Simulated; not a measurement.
# V3Re: the cost of one run

Method: DFT PBE, scalar-relativistic, plane waves, PAW.

1 further run of the same task is left out (it didn't finish).

**1. The system as given**

It takes space group P6/mmm (No. 191, hexagonal). The conventional cell has a = 3.928 Å, b = 3.928 Å, c = 4.145 Å, α = 90.00°, β = 90.00°, γ = 120.00°. V (site symmetry 6/mmm) is surrounded by 2 Re at 2.07 Å. Around V (site symmetry -6m2) lie 3 V at 2.27 Å and 3 Re at 2.27 Å. Re (site symmetry 6/mmm) has 8 V at 2.07 to 2.27 Å as nearest neighbours.

Coordinates:

```xyz
4
Lattice="3.9277 0.0000 0.0000 -1.9639 3.4015 0.0000 0.0000 0.0000 4.1453" Properties=species:S:1:pos:R:3 pbc="T T T"
V     0.0000    0.0000    2.0726
V     0.0000    2.2677    0.0000
V     1.9639    1.1338    0.0000
Re    0.0000    0.0000    0.0000
```

This is candidate A: Li3N type (P6/mmm, No. 191).

(A quick probe on a coarse mesh, which set the mesh and smearing, is not shown.)

**3. Coarse relaxation (candidate A)**

Input file input.yaml:

```yaml
crystal:
  lattice:
    - [3.9277065882, 0.0, 0.0]
    - [-1.9638532941, 3.4014936841, 0.0]
    - [0.0, 0.0, 4.1452867216]
  atoms:
    - { symbol: V, position: [0.0, 0.0, 0.5] }
    - { symbol: V, position: [0.3333333333, 0.6666666667, 0.0] }
    - { symbol: V, position: [0.6666666667, 0.3333333333, 0.0] }
    - { symbol: Re, position: [0.0, 0.0, 0.0] }
basis:
  ecutwfc: 420
kpoints:
  mp_grid: { grid: [6, 6, 4] }
hamiltonian:
  xc: pbe
scf:
  occupations: { method: gaussian, width: 0.1 }
  lower_state_search: "off"
output:
  forces: true
  stress: true
  eigenvalues: true
relax:
  adjacent_minimum: "off"
  f_tol: 0.04
  max_steps: 70
  cell: { stress_tol: 0.4 }
```

Started as:

```console
$ dft run input.yaml --threads 1 --pin off --max-ram 2560MiB --backend cpu --events-out ev --progress --plain --runs-dir out
```

Q: Estimate wall time and peak memory on 1 thread of Intel Xeon 6975P-C (Granite Rapids), shared host.

About 13 s, with a peak of 0.41 GiB.
